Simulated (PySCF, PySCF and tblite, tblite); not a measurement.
# C₃H₁₀Si: conformers and averaged spectra, part 2 of 4

PySCF and tblite. Atoms count from 0. Earlier steps stand in the parts before.

## 10. Shieldings, conformer 1: PBE0/pcSseg-1 in cyclohexane

What the job is given:

```
{"job": {"xc": "PBE0", "basis": "pcSseg-1", "solvent": "cyclohexane", "kind": "nmr", "pop": false}, "charge": 0, "multiplicity": 1}
C     -1.682569     0.402579     0.684797
C     -0.929093    -0.813025     0.151685
Si     0.646118    -0.401261    -0.805630
C      1.875979     0.545609     0.258333
H     -2.598832     0.112724     1.223224
H     -1.983058     1.081504    -0.129670
H     -1.067405     0.989286     1.385802
H     -1.578821    -1.408350    -0.513395
H     -0.652493    -1.490048     0.979716
H      0.292888     0.421840    -2.009286
H      1.274757    -1.670923    -1.294676
H      2.160073    -0.042474     1.144980
H      2.793193     0.772732    -0.305989
H      1.448586     1.499334     0.604410
```

The program printed:

```text
coarse grid: 11088 points
cycle   1  E = -409.4706792317  dE = -6.938e-02  |g| = 4.116e-01  |ddm| = 3.025e+00
cycle   2  E = -409.4560449020  dE =  1.463e-02  |g| = 4.738e-01  |ddm| = 7.103e-01
cycle   3  E = -409.5152070052  dE = -5.916e-02  |g| = 2.261e-02  |ddm| = 3.964e-01
cycle   4  E = -409.5153246535  dE = -1.176e-04  |g| = 8.791e-03  |ddm| = 2.942e-02
cycle   5  E = -409.5153405509  dE = -1.590e-05  |g| = 3.720e-03  |ddm| = 1.002e-02
cycle   6  E = -409.5153441677  dE = -3.617e-06  |g| = 2.931e-04  |ddm| = 3.289e-03
final grid: 99272 points
cycle   7  E = -409.5385559503  dE = -1.626e-05  |g| = 6.925e-03  |ddm| = 1.618e-02
cycle   8  E = -409.5385505178  dE =  5.432e-06  |g| = 8.319e-03  |ddm| = 1.191e-02
cycle   9  E = -409.5385684224  dE = -1.790e-05  |g| = 2.352e-04  |ddm| = 6.467e-03
cycle  10  E = -409.5385684307  dE = -8.305e-09  |g| = 9.431e-05  |ddm| = 2.488e-04
cycle  11  E = -409.5385684327  dE = -2.004e-09  |g| = 2.981e-05  |ddm| = 9.479e-05
cycle  12  E = -409.5385684330  dE = -2.178e-10  |g| = 3.454e-06  |ddm| = 2.965e-05
converged SCF energy = -409.5385684330

GIAO shielding tensors (ppm)
atom      isotropic    diamagn.    paramagn.     s11        s22        s33       span
  0 C      174.407     246.981     -72.574    166.133    170.838    186.250     20.118
  1 C      178.882     252.432     -73.550    172.078    181.381    183.186     11.108
  2 Si     385.985     880.591    -494.605    348.932    380.285    428.737     79.805
  3 C      193.452     254.005     -60.553    187.174    193.083    200.099     12.925
  4 H       29.913      28.317       1.596     24.827     27.355     37.557     12.730
  5 H       30.406      30.003       0.404     26.163     28.354     36.701     10.538
  6 H       30.318      30.923      -0.605     25.353     29.819     35.783     10.430
  7 H       30.584      30.500       0.084     25.570     28.622     37.561     11.990
  8 H       30.683      31.424      -0.741     26.424     28.692     36.934     10.509
  9 H       27.320      29.688      -2.368     24.030     25.731     32.198      8.168
 10 H       27.197      29.359      -2.162     23.710     25.445     32.436      8.727
 11 H       31.269      30.587       0.682     26.862     28.603     38.342     11.480
 12 H       31.085      28.846       2.239     26.511     27.700     39.044     12.533
 13 H       30.909      31.448      -0.539     26.060     29.508     37.160     11.099
```

Wall time 5.3 s (1 thread of AMD EPYC 9R45, shared host); peak memory 0.7 GiB.

This run: HOMO -8.22 eV, LUMO 1.25 eV; dipole 0.84 D.

## 11. Single-point energy, conformer 1: PBE0/def2-TZVP in cyclohexane

Changed since step 10:

```diff
@@ -1,2 +1,2 @@
-{"job": {"xc": "PBE0", "basis": "pcSseg-1", "solvent": "cyclohexane", "kind": "nmr", "pop": false}, "charge": 0, "multiplicity": 1}
+{"job": {"xc": "PBE0", "basis": "def2-TZVP", "solvent": "cyclohexane", "kind": "sp"}, "charge": 0, "multiplicity": 1}
 C     -1.682569     0.402579     0.684797
```

The program printed:

```text
coarse grid: 11088 points
cycle   1  E = -409.5794470399  dE = -8.197e-02  |g| = 4.337e-01  |ddm| = 2.419e+00
cycle   2  E = -409.5620693430  dE =  1.738e-02  |g| = 5.009e-01  |ddm| = 6.397e-01
cycle   3  E = -409.6270581217  dE = -6.499e-02  |g| = 2.781e-02  |ddm| = 3.535e-01
cycle   4  E = -409.6272293948  dE = -1.713e-04  |g| = 1.144e-02  |ddm| = 2.743e-02
cycle   5  E = -409.6272580459  dE = -2.865e-05  |g| = 4.282e-03  |ddm| = 9.443e-03
cycle   6  E = -409.6272626945  dE = -4.649e-06  |g| = 4.644e-04  |ddm| = 3.011e-03
final grid: 99272 points
cycle   7  E = -409.6183664904  dE = -3.687e-05  |g| = 7.153e-03  |ddm| = 3.332e-02
cycle   8  E = -409.6183607867  dE =  5.704e-06  |g| = 8.532e-03  |ddm| = 9.874e-03
cycle   9  E = -409.6183790755  dE = -1.829e-05  |g| = 2.616e-04  |ddm| = 5.443e-03
cycle  10  E = -409.6183790896  dE = -1.413e-08  |g| = 1.271e-04  |ddm| = 2.732e-04
cycle  11  E = -409.6183790933  dE = -3.713e-09  |g| = 3.951e-05  |ddm| = 1.027e-04
cycle  12  E = -409.6183790937  dE = -3.971e-10  |g| = 5.254e-06  |ddm| = 2.907e-05
converged SCF energy = -409.6183790937
```

Wall time 4.5 s (1 thread of AMD EPYC 9R45, shared host); peak memory 0.82 GiB.

This run: HOMO -8.14 eV, LUMO 1.01 eV; dipole 0.92 D.

## 12. Shieldings, conformer 2: PBE0/pcSseg-1 in cyclohexane

What the job is given:

```
{"job": {"xc": "PBE0", "basis": "pcSseg-1", "solvent": "cyclohexane", "kind": "nmr", "pop": false}, "charge": 0, "multiplicity": 1}
C      2.177714    -0.006898     0.114557
C      0.781527     0.581889     0.297288
Si    -0.624827    -0.648870     0.028551
C     -2.305127     0.158843     0.277678
H      2.317450    -0.407366    -0.902183
H      2.362144    -0.835326     0.816955
H      2.965176     0.745003     0.281333
H      0.625102     1.427725    -0.395432
H      0.669686     1.003319     1.312024
H     -0.466858    -1.795256     0.982819
H     -0.533295    -1.209027    -1.359811
H     -3.119658    -0.563715     0.116459
H     -2.401964     0.556279     1.300003
H     -2.447748     0.992926    -0.426919
```

The program printed:

```text
coarse grid: 11088 points
cycle   1  E = -409.4712270264  dE = -7.041e-02  |g| = 4.092e-01  |ddm| = 3.027e+00
cycle   2  E = -409.4590565486  dE =  1.217e-02  |g| = 4.625e-01  |ddm| = 7.036e-01
cycle   3  E = -409.5153275958  dE = -5.627e-02  |g| = 2.005e-02  |ddm| = 3.867e-01
cycle   4  E = -409.5154063439  dE = -7.875e-05  |g| = 1.069e-02  |ddm| = 2.778e-02
cycle   5  E = -409.5154328439  dE = -2.650e-05  |g| = 3.131e-03  |ddm| = 1.076e-02
cycle   6  E = -409.5154353126  dE = -2.469e-06  |g| = 2.629e-04  |ddm| = 2.696e-03
final grid: 99272 points
cycle   7  E = -409.5386872376  dE = -1.715e-05  |g| = 6.816e-03  |ddm| = 1.738e-02
cycle   8  E = -409.5386827478  dE =  4.490e-06  |g| = 8.013e-03  |ddm| = 1.169e-02
cycle   9  E = -409.5386993088  dE = -1.656e-05  |g| = 2.427e-04  |ddm| = 6.217e-03
cycle  10  E = -409.5386993165  dE = -7.719e-09  |g| = 1.173e-04  |ddm| = 2.703e-04
cycle  11  E = -409.5386993199  dE = -3.326e-09  |g| = 2.416e-05  |ddm| = 1.027e-04
cycle  12  E = -409.5386993200  dE = -1.257e-10  |g| = 4.815e-06  |ddm| = 2.527e-05
converged SCF energy = -409.5386993200

GIAO shielding tensors (ppm)
atom      isotropic    diamagn.    paramagn.     s11        s22        s33       span
  0 C      173.752     245.179     -71.427    166.930    167.067    187.258     20.328
  1 C      177.820     253.745     -75.925    169.798    174.165    189.496     19.697
  2 Si     382.688     881.179    -498.491    341.435    372.325    434.303     92.869
  3 C      191.296     253.741     -62.445    189.027    189.091    195.770      6.743
  4 H       30.329      29.352       0.977     25.874     28.570     36.542     10.668
  5 H       30.329      29.116       1.213     25.873     28.574     36.540     10.666
  6 H       29.907      27.793       2.114     24.810     27.384     37.529     12.720
  7 H       30.655      32.424      -1.769     25.662     29.833     36.470     10.808
  8 H       30.656      32.070      -1.414     25.659     29.842     36.469     10.810
  9 H       27.335      30.104      -2.769     23.999     26.208     31.798      7.799
 10 H       27.334      30.185      -2.851     23.997     26.204     31.801      7.804
 11 H       31.032      28.682       2.351     26.451     27.745     38.901     12.450
 12 H       31.100      30.310       0.790     26.634     28.824     37.843     11.209
 13 H       31.102      30.680       0.422     26.632     28.834     37.839     11.207
```

Run time: 5.2 s. Hardware: 1 thread of AMD EPYC 9R45, shared host; peak memory 0.67 GiB.

This run: HOMO -8.22 eV, LUMO 1.28 eV; dipole 0.88 D.

## 13. Single-point energy, conformer 2: PBE0/def2-TZVP in cyclohexane

Changed since step 12:

```diff
@@ -1,2 +1,2 @@
-{"job": {"xc": "PBE0", "basis": "pcSseg-1", "solvent": "cyclohexane", "kind": "nmr", "pop": false}, "charge": 0, "multiplicity": 1}
+{"job": {"xc": "PBE0", "basis": "def2-TZVP", "solvent": "cyclohexane", "kind": "sp"}, "charge": 0, "multiplicity": 1}
 C      2.177714    -0.006898     0.114557
```

The program printed:

```text
coarse grid: 11088 points
cycle   1  E = -409.5798639882  dE = -8.304e-02  |g| = 4.314e-01  |ddm| = 2.423e+00
cycle   2  E = -409.5654598704  dE =  1.440e-02  |g| = 4.883e-01  |ddm| = 6.337e-01
cycle   3  E = -409.6270799103  dE = -6.162e-02  |g| = 2.427e-02  |ddm| = 3.495e-01
cycle   4  E = -409.6271879210  dE = -1.080e-04  |g| = 1.323e-02  |ddm| = 2.537e-02
cycle   5  E = -409.6272285878  dE = -4.067e-05  |g| = 3.747e-03  |ddm| = 1.034e-02
cycle   6  E = -409.6272319915  dE = -3.404e-06  |g| = 3.299e-04  |ddm| = 2.515e-03
final grid: 99272 points
cycle   7  E = -409.6186148796  dE = -4.049e-05  |g| = 7.090e-03  |ddm| = 4.098e-02
cycle   8  E = -409.6186101723  dE =  4.707e-06  |g| = 8.259e-03  |ddm| = 9.948e-03
cycle   9  E = -409.6186272176  dE = -1.705e-05  |g| = 2.562e-04  |ddm| = 5.339e-03
cycle  10  E = -409.6186272282  dE = -1.060e-08  |g| = 1.626e-04  |ddm| = 3.001e-04
cycle  11  E = -409.6186272346  dE = -6.409e-09  |g| = 3.061e-05  |ddm| = 1.178e-04
cycle  12  E = -409.6186272349  dE = -2.346e-10  |g| = 4.766e-06  |ddm| = 2.562e-05
converged SCF energy = -409.6186272349
```

It took 4.3 s on 1 thread of AMD EPYC 9R45, shared host; peak memory 0.82 GiB.

This run: HOMO -8.14 eV, LUMO 0.98 eV; dipole 0.97 D.

## 14. Averages: properties at PBE0/pcSseg-1 in cyclohexane

What the job is given:

```
{"job": {"study": "conf", "smiles": "CC[SiH2]C", "search": {"seed": 438, "n_embed": 90, "ff_keep": 14, "window": 4.0, "nmax": 5, "temps": [200, 250, 298.15, 350, 400], "t_ref": 298.15, "order": 0.001, "geom": true}, "level": {"nmr": {"xc": "PBE0", "basis": "pcSseg-1", "solvent": "cyclohexane"}, "sp": {"xc": "PBE0", "basis": "def2-TZVP", "solvent": "cyclohexane"}}, "kind": "conf"}, "charge": 0, "multiplicity": 1}
C     -1.682569     0.402579     0.684797
C     -0.929093    -0.813025     0.151685
Si     0.646118    -0.401261    -0.805630
C      1.875979     0.545609     0.258333
H     -2.598832     0.112724     1.223224
H     -1.983058     1.081504    -0.129670
H     -1.067405     0.989286     1.385802
H     -1.578821    -1.408350    -0.513395
H     -0.652493    -1.490048     0.979716
H      0.292888     0.421840    -2.009286
H      1.274757    -1.670923    -1.294676
H      2.160073    -0.042474     1.144980
H      2.793193     0.772732    -0.305989
H      1.448586     1.499334     0.604410
```

The program printed:

```text
conformer  sym    E(xTB)   E(DFT)   G(298.15 K)  weight  dipole/D
    1     C1      0.145    0.006    0.000   0.6660    0.916
    2     Cs      0.000    0.000    0.409   0.3340    0.971

mean shielding (ppm) by class
class atoms           200 K      250 K   298.15 K      350 K      400 K
  0 C  0            174.188    174.188    174.188    174.188    174.189
  1 C  1            178.526    178.527    178.527    178.527    178.528
  2 Si 2            384.882    384.883    384.884    384.885    384.886
  3 C  3            192.731    192.731    192.732    192.733    192.733
  4 H  4,5,6         30.205     30.205     30.205     30.205     30.205
  5 H  7,8           30.641     30.641     30.641     30.641     30.641
  6 H  9,10          27.284     27.284     27.284     27.284     27.284
  7 H  11,12,13      31.085     31.085     31.085     31.085     31.085
```

Against the first level, at 298 K (shifts, ppm; largest changes first):

```
        atoms  PBE0/pcSseg-1  PBE0/pcSseg-1 in cyclohexane  change
          Si2          -33.4                         -32.9    +0.4
           C1            6.1                           6.3    +0.2
           C0           10.5                          10.6    +0.1
      H9, H10           4.04                          3.97   -0.06
           C3           -8.0                          -7.9    +0.1
       H7, H8           0.58                          0.62   +0.03
H11, H12, H13           0.15                          0.17   +0.03
   H4, H5, H6           1.05                          1.05   +0.00
```

Weights: from PBE0/def2-TZVP energies 1: 67 %, 2: 33 %; from PBE0/def2-TZVP in cyclohexane energies 1: 67 %, 2: 33 % (with a dispersion term where the level has one and the same thermal terms, so they don't follow from the SCF energies alone).

## 15. Shieldings, conformer 1: PBE0/pcSseg-1 in chloroform

What the job is given:

```
{"job": {"xc": "PBE0", "basis": "pcSseg-1", "solvent": "chloroform", "kind": "nmr", "pop": false}, "charge": 0, "multiplicity": 1}
C     -1.682569     0.402579     0.684797
C     -0.929093    -0.813025     0.151685
Si     0.646118    -0.401261    -0.805630
C      1.875979     0.545609     0.258333
H     -2.598832     0.112724     1.223224
H     -1.983058     1.081504    -0.129670
H     -1.067405     0.989286     1.385802
H     -1.578821    -1.408350    -0.513395
H     -0.652493    -1.490048     0.979716
H      0.292888     0.421840    -2.009286
H      1.274757    -1.670923    -1.294676
H      2.160073    -0.042474     1.144980
H      2.793193     0.772732    -0.305989
H      1.448586     1.499334     0.604410
```

The program printed:

```text
coarse grid: 11088 points
cycle   1  E = -409.4714277391  dE = -7.000e-02  |g| = 4.103e-01  |ddm| = 3.025e+00
cycle   2  E = -409.4576237289  dE =  1.380e-02  |g| = 4.695e-01  |ddm| = 7.060e-01
cycle   3  E = -409.5157237696  dE = -5.810e-02  |g| = 2.104e-02  |ddm| = 3.882e-01
cycle   4  E = -409.5158226210  dE = -9.885e-05  |g| = 8.393e-03  |ddm| = 2.627e-02
cycle   5  E = -409.5158368542  dE = -1.423e-05  |g| = 3.591e-03  |ddm| = 9.499e-03
cycle   6  E = -409.5158402072  dE = -3.353e-06  |g| = 2.290e-04  |ddm| = 3.108e-03
final grid: 99272 points
cycle   7  E = -409.5390490801  dE = -1.635e-05  |g| = 6.898e-03  |ddm| = 1.618e-02
cycle   8  E = -409.5390439649  dE =  5.115e-06  |g| = 8.228e-03  |ddm| = 1.176e-02
cycle   9  E = -409.5390614634  dE = -1.750e-05  |g| = 2.265e-04  |ddm| = 6.313e-03
cycle  10  E = -409.5390614706  dE = -7.184e-09  |g| = 9.155e-05  |ddm| = 2.295e-04
cycle  11  E = -409.5390614725  dE = -1.868e-09  |g| = 2.931e-05  |ddm| = 9.182e-05
cycle  12  E = -409.5390614727  dE = -2.098e-10  |g| = 3.368e-06  |ddm| = 2.835e-05
converged SCF energy = -409.5390614727

GIAO shielding tensors (ppm)
atom      isotropic    diamagn.    paramagn.     s11        s22        s33       span
  0 C      174.649     247.067     -72.418    166.376    171.070    186.499     20.123
  1 C      179.062     252.441     -73.379    172.346    181.398    183.441     11.095
  2 Si     385.580     880.595    -495.015    348.222    379.465    429.053     80.832
  3 C      193.730     254.083     -60.353    187.482    193.421    200.288     12.806
  4 H       29.914      28.314       1.600     24.820     27.351     37.572     12.751
  5 H       30.405      30.010       0.395     26.146     28.355     36.712     10.566
  6 H       30.286      30.904      -0.618     25.304     29.783     35.770     10.466
  7 H       30.563      30.468       0.095     25.532     28.600     37.557     12.025
  8 H       30.643      31.381      -0.738     26.368     28.638     36.922     10.554
  9 H       27.365      29.771      -2.405     24.089     25.783     32.224      8.135
 10 H       27.240      29.434      -2.194     23.767     25.492     32.460      8.693
 11 H       31.230      30.554       0.675     26.798     28.555     38.336     11.537
 12 H       31.075      28.816       2.259     26.478     27.685     39.061     12.583
 13 H       30.871      31.416      -0.545     25.999     29.458     37.155     11.156
```

It took 5.2 s on 1 thread of AMD EPYC 9R45, shared host; peak memory 0.66 GiB.

In short: HOMO -8.18 eV, LUMO 1.30 eV; dipole 0.92 D.

## 16. Single-point energy, conformer 1: PBE0/def2-TZVP in chloroform

Changed since step 15:

```diff
@@ -1,2 +1,2 @@
-{"job": {"xc": "PBE0", "basis": "pcSseg-1", "solvent": "chloroform", "kind": "nmr", "pop": false}, "charge": 0, "multiplicity": 1}
+{"job": {"xc": "PBE0", "basis": "def2-TZVP", "solvent": "chloroform", "kind": "sp"}, "charge": 0, "multiplicity": 1}
 C     -1.682569     0.402579     0.684797
```

The program printed:

```text
coarse grid: 11088 points
cycle   1  E = -409.5803601924  dE = -8.276e-02  |g| = 4.324e-01  |ddm| = 2.419e+00
cycle   2  E = -409.5639673503  dE =  1.639e-02  |g| = 4.961e-01  |ddm| = 6.322e-01
cycle   3  E = -409.6277060546  dE = -6.374e-02  |g| = 2.583e-02  |ddm| = 3.459e-01
cycle   4  E = -409.6278495356  dE = -1.435e-04  |g| = 1.070e-02  |ddm| = 2.496e-02
cycle   5  E = -409.6278736559  dE = -2.412e-05  |g| = 4.172e-03  |ddm| = 8.893e-03
cycle   6  E = -409.6278780562  dE = -4.400e-06  |g| = 3.628e-04  |ddm| = 2.882e-03
final grid: 99272 points
cycle   7  E = -409.6189774231  dE = -3.695e-05  |g| = 7.132e-03  |ddm| = 3.330e-02
cycle   8  E = -409.6189720457  dE =  5.377e-06  |g| = 8.447e-03  |ddm| = 9.755e-03
cycle   9  E = -409.6189899365  dE = -1.789e-05  |g| = 2.427e-04  |ddm| = 5.342e-03
cycle  10  E = -409.6189899482  dE = -1.167e-08  |g| = 1.238e-04  |ddm| = 2.562e-04
cycle  11  E = -409.6189899517  dE = -3.517e-09  |g| = 3.734e-05  |ddm| = 9.874e-05
cycle  12  E = -409.6189899521  dE = -3.520e-10  |g| = 4.722e-06  |ddm| = 2.719e-05
converged SCF energy = -409.6189899521
```

Run time: 4.6 s. Hardware: 1 thread of AMD EPYC 9R45, shared host; peak memory 0.82 GiB.

This run: HOMO -8.11 eV, LUMO 1.06 eV; dipole 1.01 D.

## 17. Shieldings, conformer 2: PBE0/pcSseg-1 in chloroform

What the job is given:

```
{"job": {"xc": "PBE0", "basis": "pcSseg-1", "solvent": "chloroform", "kind": "nmr", "pop": false}, "charge": 0, "multiplicity": 1}
C      2.177714    -0.006898     0.114557
C      0.781527     0.581889     0.297288
Si    -0.624827    -0.648870     0.028551
C     -2.305127     0.158843     0.277678
H      2.317450    -0.407366    -0.902183
H      2.362144    -0.835326     0.816955
H      2.965176     0.745003     0.281333
H      0.625102     1.427725    -0.395432
H      0.669686     1.003319     1.312024
H     -0.466858    -1.795256     0.982819
H     -0.533295    -1.209027    -1.359811
H     -3.119658    -0.563715     0.116459
H     -2.401964     0.556279     1.300003
H     -2.447748     0.992926    -0.426919
```

The program printed:

```text
coarse grid: 11088 points
cycle   1  E = -409.4719677276  dE = -7.102e-02  |g| = 4.081e-01  |ddm| = 3.027e+00
cycle   2  E = -409.4604331076  dE =  1.153e-02  |g| = 4.589e-01  |ddm| = 6.997e-01
cycle   3  E = -409.5158377709  dE = -5.540e-02  |g| = 1.896e-02  |ddm| = 3.799e-01
cycle   4  E = -409.5159063476  dE = -6.858e-05  |g| = 1.015e-02  |ddm| = 2.524e-02
cycle   5  E = -409.5159299346  dE = -2.359e-05  |g| = 3.015e-03  |ddm| = 1.008e-02
cycle   6  E = -409.5159322110  dE = -2.276e-06  |g| = 2.308e-04  |ddm| = 2.586e-03
final grid: 99272 points
cycle   7  E = -409.5391805834  dE = -1.723e-05  |g| = 6.789e-03  |ddm| = 1.736e-02
cycle   8  E = -409.5391763241  dE =  4.259e-06  |g| = 7.941e-03  |ddm| = 1.156e-02
cycle   9  E = -409.5391925684  dE = -1.624e-05  |g| = 2.326e-04  |ddm| = 6.087e-03
cycle  10  E = -409.5391925751  dE = -6.760e-09  |g| = 1.114e-04  |ddm| = 2.516e-04
cycle  11  E = -409.5391925781  dE = -2.957e-09  |g| = 2.472e-05  |ddm| = 9.824e-05
cycle  12  E = -409.5391925782  dE = -1.372e-10  |g| = 4.497e-06  |ddm| = 2.570e-05
converged SCF energy = -409.5391925782

GIAO shielding tensors (ppm)
atom      isotropic    diamagn.    paramagn.     s11        s22        s33       span
  0 C      173.945     245.306     -71.361    167.113    167.229    187.493     20.380
  1 C      177.997     253.741     -75.743    170.039    174.235    189.718     19.679
  2 Si     382.234     881.176    -498.941    340.742    371.351    434.610     93.868
  3 C      191.604     253.817     -62.212    189.321    189.430    196.062      6.741
  4 H       30.328      29.365       0.963     25.866     28.571     36.546     10.679
  5 H       30.328      29.127       1.201     25.866     28.575     36.543     10.677
  6 H       29.902      27.793       2.110     24.799     27.372     37.537     12.738
  7 H       30.610      32.377      -1.767     25.596     29.780     36.455     10.859
  8 H       30.612      32.024      -1.412     25.593     29.788     36.454     10.861
  9 H       27.380      30.179      -2.799     24.063     26.255     31.821      7.758
 10 H       27.379      30.262      -2.883     24.061     26.251     31.824      7.763
 11 H       31.020      28.649       2.371     26.416     27.727     38.917     12.501
 12 H       31.064      30.276       0.787     26.572     28.777     37.842     11.270
 13 H       31.065      30.648       0.417     26.570     28.787     37.837     11.267
```

Run time: 5.2 s. Hardware: 1 thread of AMD EPYC 9R45, shared host; peak memory 0.67 GiB.

In short: HOMO -8.18 eV, LUMO 1.31 eV; dipole 0.97 D.

[end of part 2 of 4]
